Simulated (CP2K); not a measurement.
# CH5F2NSi (SMILES CN[SiH](F)F): GFN2-xTB, part 2 of 2

CP2K 2026.2. Earlier steps stand in the parts before.

**3. The doublet cation, same level**

File gas.inp:

```
&GLOBAL
  PROJECT gas
  RUN_TYPE ENERGY
  PRINT_LEVEL MEDIUM
&END GLOBAL

&FORCE_EVAL
  METHOD QUICKSTEP
  &DFT
    CHARGE 1
    MULTIPLICITY 2
    SPIN_POLARIZED T
    &QS
      METHOD XTB
      EPS_DEFAULT 1.0E-10
      &XTB
        GFN_TYPE TBLITE
        &TBLITE
          METHOD GFN2
        &END TBLITE
        CHECK_ATOMIC_CHARGES F
      &END XTB
    &END QS
    &POISSON
      PERIODIC NONE
      POISSON_SOLVER ANALYTIC
    &END POISSON
    &SCF
      SCF_GUESS ATOMIC
      EPS_SCF 1.0E-07
      MAX_SCF 150
      ADDED_MOS 2
      &DIAGONALIZATION
        ALGORITHM STANDARD
      &END DIAGONALIZATION
      &MIXING
        METHOD DIRECT_P_MIXING
        ALPHA 0.4
      &END MIXING
    &END SCF
    &PRINT
      &MOMENTS
        PERIODIC F
        REFERENCE COM
        MAX_MOMENT 1
      &END MOMENTS
      &MO ON
        ENERGIES T
        OCCUPATION_NUMBERS T
        NDIGITS 6
        &EACH
          QS_SCF 0
        &END EACH
        ADD_LAST NUMERIC
      &END MO
      &HIRSHFELD OFF
      &END HIRSHFELD
    &END PRINT
  &END DFT
  &SUBSYS
    &CELL
      ABC [angstrom] 20.4 18.4 19.1
      PERIODIC NONE
    &END CELL
    &COORD
      C      8.475755     9.301250     8.876165
      N      9.918165     9.194700     8.842285
      Si    10.928185     9.117400    10.208145
      F     10.636595    10.410450    11.097435
      F     12.413875     9.296780     9.652475
      H      8.125625     9.837110     7.992655
      H      8.184745     9.861780     9.761425
      H      7.986125     8.322840     8.907675
      H     10.248775     8.768340     7.989145
      H     10.922005     7.989550    11.110855
    &END COORD
  &END SUBSYS
&END FORCE_EVAL
```

Launch:

```console
OMP_NUM_THREADS=1 cp2k.psmp -i gas.inp -o gas.out
```

The program printed:

```text
CP2K| version string:                                       CP2K version 2026.2
 CP2K| Input file name                                                   gas.inp

 GLOBAL| Basis set file name                                           BASIS_SET
 GLOBAL| Potential file name                                           POTENTIAL
 GLOBAL| Coordinate file name                                      __STD_INPUT__
 GLOBAL| Method name                                                        CP2K
 GLOBAL| Project name                                                        gas
 GLOBAL| Run type                                                         ENERGY
 GLOBAL| FFT library                                                       FFTW3
 GLOBAL| Diagonalization library                                       ScaLAPACK
 GLOBAL| Global print level                                               MEDIUM
 GLOBAL| Total number of message passing processes                             1
 GLOBAL| Number of threads for this process                                    1
 GLOBAL| CPU model name                                 Intel(R) Xeon(R) 6975P-C

 CELL| Volume [angstrom^3]:                                          7169.376000
 CELL| Vector a [angstrom]:      20.400     0.000     0.000   |a| =    20.400000
 CELL| Vector b [angstrom]:       0.000    18.400     0.000   |b| =    18.400000
 CELL| Vector c [angstrom]:       0.000     0.000    19.100   |c| =    19.100000
 CELL| Angle (b,c), alpha [degree]:                                    90.000000
 CELL| Angle (a,c), beta  [degree]:                                    90.000000
 CELL| Angle (a,b), gamma [degree]:                                    90.000000
 CELL| Numerically orthorhombic:                                             YES
 CELL| Periodicity                                                          NONE

 GENERATE|  Preliminary Number of Bonds generated:                             0
 GENERATE|  Achieved consistency in connectivity generation.

                  #####   #####        #     #   #     #       #
                 #     # #     #      #    ##### #     #   # #####  ####
                 #     # #           #       #   ###   #       #   #    #
                 #     #  #####     #        #   #  #  #   #   #   ######
                 #   # #       #   #         #   #   # #   #   #   #
                 #    #  #     #  #          #   #  #  # # #   #    #   #
                  #### #  #####  #           #   ###   ##  #   #     ###

                                   GFN2-xTB
                                 Version 0.0

 xTB| Parameter file                                             xTB1_parameters
 xTB| Basis expansion STO-NG                                                   6
 xTB| Basis expansion STO-NG for Hydrogen                                      4
 xTB| Repulsive pair potential accuracy                               0.1000E-09
 xTB| Repulsive enhancement factor                                      0.000000
 xTB| Halogen interaction potential                                            T
 xTB| Halogen interaction potential cutoff radius                         20.000
 xTB| Nonbonded interactions                                                   F
 xTB| vdW potential type:                                              DFTD3(BJ)
 xTB| D3 Dispersion: Parameter                                         dftd3.dat
 xTB| Huckel constants ks kp kd                        1.850     2.250     2.000
 xTB| Huckel constants ksp k2sh                                  2.080     2.850
 xTB| Mataga-Nishimoto exponent                                            2.000
 xTB| Repulsion potential exponent                                         1.500
 xTB| Coordination number scaling kcn(s) kcn(p) kc     0.006    -0.003    -0.005
 xTB| Electronegativity scaling                                           -0.007
 xTB| Halogen potential scaling kxr kx2                          1.300     0.440
 xTB| SCC mixer:                                                       AUTO
 xTB| tblite accuracy:                                                 1.000E+00
 xTB| tblite SCC mixer damping:                                            0.400
 xTB| tblite SCC mixer iterations:                                           250
 xTB| tblite SCC mixer memory:                                               250
 xTB| tblite SCC mixer solver:                                         GVD
 xTB| tblite SCC mixer omega0:                                         1.000E-02
 xTB| tblite SCC mixer min weight:                                     1.000E+00
 xTB| tblite SCC mixer max weight:                                     1.000E+05
 xTB| tblite SCC mixer weight factor:                                  1.000E-02

 ATOMIC KIND INFORMATION

  1. Atomic kind: C                                     Number of atoms:       1

     Orbital Basis Set                                                 C _STO-4G

       Number of orbital shell sets:                                           2
       Number of orbital shells:                                               2
       Number of primitive Cartesian functions:                                8
       Number of Cartesian basis functions:                                    4
       Number of spherical basis functions:                                    4
       Norm type:                                                              3

     AE Potential information for                                         Carbon
       Gaussian exponent of the core charge distribution:               3.373250
       Electronic configuration (s p d ...):                       2   2   0   0

[... 134 lines left out ...]
 Number of orbital functions:                                                 30
 Number of independent orbital functions:                                     30

 SCF WAVEFUNCTION OPTIMIZATION

  Step     Update method      Time    Convergence         Total energy    Change
  ------------------------------------------------------------------------------
     1 TBLite/Diag 0.40E+00    0.0     0.57637702       -12.7495334359 -1.27E+01
     2 TBLite/Diag 0.40E+00    0.0     0.72871559       -16.6234755958 -3.87E+00
     3 TBLite/Diag 0.40E+00    0.0     0.60536224       -18.2122238160 -1.59E+00
     4 TBLite/Diag 0.40E+00    0.0     0.06090300       -18.2965615666 -8.43E-02
     5 TBLite/Diag 0.40E+00    0.0     0.03615247       -18.3767082611 -8.01E-02
     6 TBLite/Diag 0.40E+00    0.0     0.00781950       -18.3932100779 -1.65E-02
     7 TBLite/Diag 0.40E+00    0.0     0.00868696       -18.4066354650 -1.34E-02
     8 TBLite/Diag 0.40E+00    0.0     0.01221664       -18.4209905036 -1.44E-02
     9 TBLite/Diag 0.40E+00    0.0     0.02400516       -18.4329986746 -1.20E-02
    10 TBLite/Diag 0.40E+00    0.0     0.00177856       -18.4333693017 -3.71E-04
    11 TBLite/Diag 0.40E+00    0.0     0.00623384       -18.4336979408 -3.29E-04
    12 TBLite/Diag 0.40E+00    0.0     0.00200485       -18.4337036858 -5.74E-06
    13 TBLite/Diag 0.40E+00    0.0     0.00016097       -18.4337043390 -6.53E-07
    14 TBLite/Diag 0.40E+00    0.0     0.00020494       -18.4337044687 -1.30E-07
    15 TBLite/Diag 0.40E+00    0.0     0.00009647       -18.4337045257 -5.70E-08
    16 TBLite/Diag 0.40E+00    0.0     0.00002845       -18.4337045227  3.00E-09
    17 TBLite/Diag 0.40E+00    0.0     0.00001538       -18.4337045276 -4.96E-09
    18 TBLite/Diag 0.40E+00    0.0     0.00000668       -18.4337045281 -4.06E-10
    19 TBLite/Diag 0.40E+00    0.0     0.00000064       -18.4337045280  8.63E-13
    20 TBLite/Diag 0.40E+00    0.0     0.00000031       -18.4337045281 -1.73E-12
    21 TBLite/Diag 0.40E+00    0.0     0.00000006       -18.4337045281 -2.13E-14

  *** SCF run converged in    21 steps ***

  Core Hamiltonian energy:                                    -18.70007561989220
  Repulsive potential energy:                                   0.13643021075573
  Electrostatic energy:                                         0.13987182922086
  Self-consistent dispersion energy:                           -0.00412829868320
  Non-self consistent dispersion energy:                        0.00000315222620
  Correction for halogen bonding:                               0.00000000000000
  Electronic entropic energy:                                  -0.00000160561836
  Fermi energy:                                                -0.65257895763586

  Total energy:                                               -18.43370452805150
  Total energy (extrapolated to T->0):                        -18.43370372524232

 MULLIKEN POPULATION ANALYSIS

 # Atom  Element  Kind  Atomic population (alpha,beta)   Net charge  Spin moment
      1   C          1           2.076891     2.003571    -0.080462     0.073320
      2   N          2           2.853273     2.257204    -0.110477     0.596069
      3   Si         3           1.685277     1.652902     0.661821     0.032376
[... 6 lines of this table left out ...]
     10   H          5           0.504258     0.384131     0.111611     0.120127
 # Total charge and spin        15.999919    15.000081     1.000000

 TB_DIPOLE| Dipole type                                             non-periodic
 TB_DIPOLE| Ref. Point [Bohr]      20.06449429      17.82177363      18.62699500
 TB_DIPOLE| Moment [a.u.]          -2.30659993      -1.35549656      -1.17510599
 TB_DIPOLE| Moment [Debye]         -5.86279168      -3.44532828      -2.98682123
 TB_DIPOLE| Derivative [a.u.]       0.00000000       0.00000000       0.00000000

 MO| ALPHA EIGENVALUES AND OCCUPATION NUMBERS
 MO|
 MO|  Index      Eigenvalue [a.u.]        Eigenvalue [eV]             Occupation
 MO|      1              -1.101482             -29.972859               1.000000
 MO|      2              -1.003520             -27.307158               1.000000
 MO|      3              -0.911896             -24.813955               1.000000
[... 26 lines of this table left out ...]
 MO|     30               0.742980              20.217523               0.000000
 MO| Sum:                                                              15.999919
 MO| E(Fermi):           -0.652579 a.u.        -17.757577 eV

 MO| BETA EIGENVALUES AND OCCUPATION NUMBERS
 MO|
 MO|  Index      Eigenvalue [a.u.]        Eigenvalue [eV]             Occupation
 MO|      1              -1.099577             -29.921022               1.000000
 MO|      2              -1.002325             -27.274649               1.000000
 MO|      3              -0.896931             -24.406733               1.000000
[... 13 lines of this table left out ...]
 MO|     17              -0.386330             -10.512583               0.000000
 MO| Sum:                                                              15.000081
 MO| E(Fermi):           -0.652579 a.u.        -17.757577 eV

 ENERGY| Total FORCE_EVAL ( QS ) energy [hartree]            -18.433704528051504

 MEMORY| Estimated peak process memory [MiB]                                 189

 -------------------------------------------------------------------------------
 ----                             MULTIGRID INFO                            ----
 -------------------------------------------------------------------------------
 total grid count     :          1482              cutoff [a.u.]            1.00

 -------------------------------------------------------------------------------
 -                                                                             -
 -                                T I M I N G                                  -
 -                                                                             -
 -------------------------------------------------------------------------------
 SUBROUTINE                       CALLS  ASD         SELF TIME        TOTAL TIME
                                MAXIMUM       AVERAGE  MAXIMUM  AVERAGE  MAXIMUM
 CP2K                                 1  1.0    0.003    0.003    0.066    0.066
 qs_energies                          1  2.0    0.000    0.000    0.058    0.058
 scf_env_do_scf                       1  3.0    0.000    0.000    0.055    0.055
 scf_env_do_scf_inner_loop           21  4.0    0.005    0.005    0.055    0.055
 qs_scf_new_mos                      21  5.0    0.000    0.000    0.040    0.040
 calculate_dm_sparse                 44  6.0    0.000    0.000    0.020    0.020
 cp_dbcsr_plus_fm_fm_t               44  7.0    0.000    0.000    0.020    0.020
 dbcsr_multiply_generic              44  8.0    0.001    0.001    0.015    0.015
 copy_dbcsr_to_fm                    84  6.5    0.000    0.000    0.009    0.009
 eigensolver                         43  6.0    0.001    0.001    0.008    0.008
 dbcsr_complete_redistribute        171  8.2    0.004    0.004    0.008    0.008
 make_m2s                            88  9.0    0.000    0.000    0.008    0.008
 qs_ks_update_qs_env                 21  5.0    0.000    0.000    0.007    0.007
 rebuild_ks_matrix                   21  6.0    0.000    0.000    0.007    0.007
 build_tblite_ks_matrix              21  7.0    0.006    0.006    0.007    0.007
 -------------------------------------------------------------------------------

 -------------------------------------------------------------------------------
```

It took 0.96 s on 1 thread of Intel Xeon 6975P-C (Granite Rapids), shared host; peak memory 0.19 GiB.

**4. Results**

The summary covers parts 1 to 2.

At GFN2-xTB:

```
                                                   quantity         value
                             singlet CH5F2NSi: total energy  -18.95565 Eh
singlet CH5F2NSi: dipole moment (from atomic charges alone)        2.86 D
                              singlet CH5F2NSi: HOMO energy     -10.66 eV
                              singlet CH5F2NSi: LUMO energy      -4.33 eV
                            singlet CH5F2NSi: HOMO–LUMO gap       6.33 eV
                               doublet cation: total energy  -18.43370 Eh
         doublet cation: HOMO energy (highest over α and β)     -18.00 eV
          doublet cation: LUMO energy (lowest over α and β)     -17.51 eV
         vertical ionisation energy (to the doublet cation)     14.203 eV
```

What this shows: Removing an electron at fixed nuclei costs 14.20 eV (328 kcal/mol). xTB total energies overstate such differences by several eV unless an empirical shift is taken off; none is applied here. The dipole (singlet CH5F2NSi) comes from point charges on the atoms alone, without atomic dipoles, so it is partial.
